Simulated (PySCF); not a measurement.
# C4H4La (La(C4H4)+): the cost of one run

Program: PySCF 2.14.0. Level of theory: B3LYP, La lcecp-1-SVP with ECP46, C def2-SVP, H def2-SVP; scalar-relativistic core potentials, no spin–orbit coupling. These are calculated values, not measurements.

4 further runs of the same task are left out: 2 for a known fault of the program, 2 that didn't finish.

### 1 The starting structure

9 atoms, charge 1, spin multiplicity 1.

Bond lengths: La1–C2 2.555 Å, La1–C3 2.555 Å, La1–C4 2.555 Å, La1–C5 2.555 Å, C2–C3 1.453 Å, C2–C5 1.453 Å, C2–H6 1.092 Å, C3–C4 1.453 Å, C3–H7 1.092 Å, C4–C5 1.453 Å, C4–H8 1.092 Å, C5–H9 1.092 Å. Angles: C2–La1–C3 33.0°, C2–La1–C4 47.4°, C2–La1–C5 33.0°, C3–La1–C4 33.0°, C3–La1–C5 47.4°, C4–La1–C5 33.0°, La1–C2–C3 73.5°, La1–C2–C5 73.5°, La1–C2–H6 121.7°, C3–C2–C5 90.0°, C3–C2–H6 134.4°, C5–C2–H6 134.4°, La1–C3–C2 73.5°, La1–C3–C4 73.5°, La1–C3–H7 121.7°, C2–C3–C4 90.0°, C2–C3–H7 134.4°, C4–C3–H7 134.4° and more.

Geometry (Å):

```
La    0.0000    0.0000   -0.6010
C     1.0274    0.0000    1.7386
C     0.0000    1.0274    1.7386
C    -1.0274    0.0000    1.7386
C     0.0000   -1.0274    1.7386
H     2.1088    0.0000    1.8906
H     0.0000    2.1088    1.8906
H    -2.1088    0.0000    1.8906
H     0.0000   -2.1088    1.8906
```

Formal oxidation states: La +3. The 4f shell is empty and lies in the core potential. An earlier session relaxed this geometry at B3LYP, La lcecp-1-SVP with ECP46, C def2-SVP, H def2-SVP (singlet, point group C4v).

Its energy there is -186.009126 Eh.

### 2 Multiplicity 3 at the relaxed geometry

File run.py (the lines that set the calculation):

```python
mol = gto.M(atom='''
La     0.00000     0.00000    -0.60097
C      1.02744     0.00000     1.73862
C      0.00000     1.02744     1.73862
C     -1.02744     0.00000     1.73862
C      0.00000    -1.02744     1.73862
H      2.10881     0.00000     1.89063
H      0.00000     2.10881     1.89063
H     -2.10881     0.00000     1.89063
H      0.00000    -2.10881     1.89063''',
    basis={'La': 'lcecp-1-SVP', 'C': 'def2-SVP', 'H': 'def2-SVP'},
    ecp={'La': 'lcecp-1-SVP'},
    charge=1, spin=2)
mf = dft.UKS(mol, xc='B3LYP')
mf.grids.atom_grid = (50, 194)  # f atoms: unpruned, at least (60, 302)
mf = mf.density_fit()  # fitting sets: La AutoAux, C def2-universal-JKFIT, H def2-universal-JKFIT
mf.conv_tol = 1e-08; mf.max_cycle = 55
mf.kernel(dm0)  # dm0: free metal ions and neutral atoms
```

Command:

```console
$ OMP_NUM_THREADS=2 python run.py
```

**Question.** How long does this run take on 2 threads of Intel Xeon 6975P-C (Granite Rapids), shared host?

About 10 s.
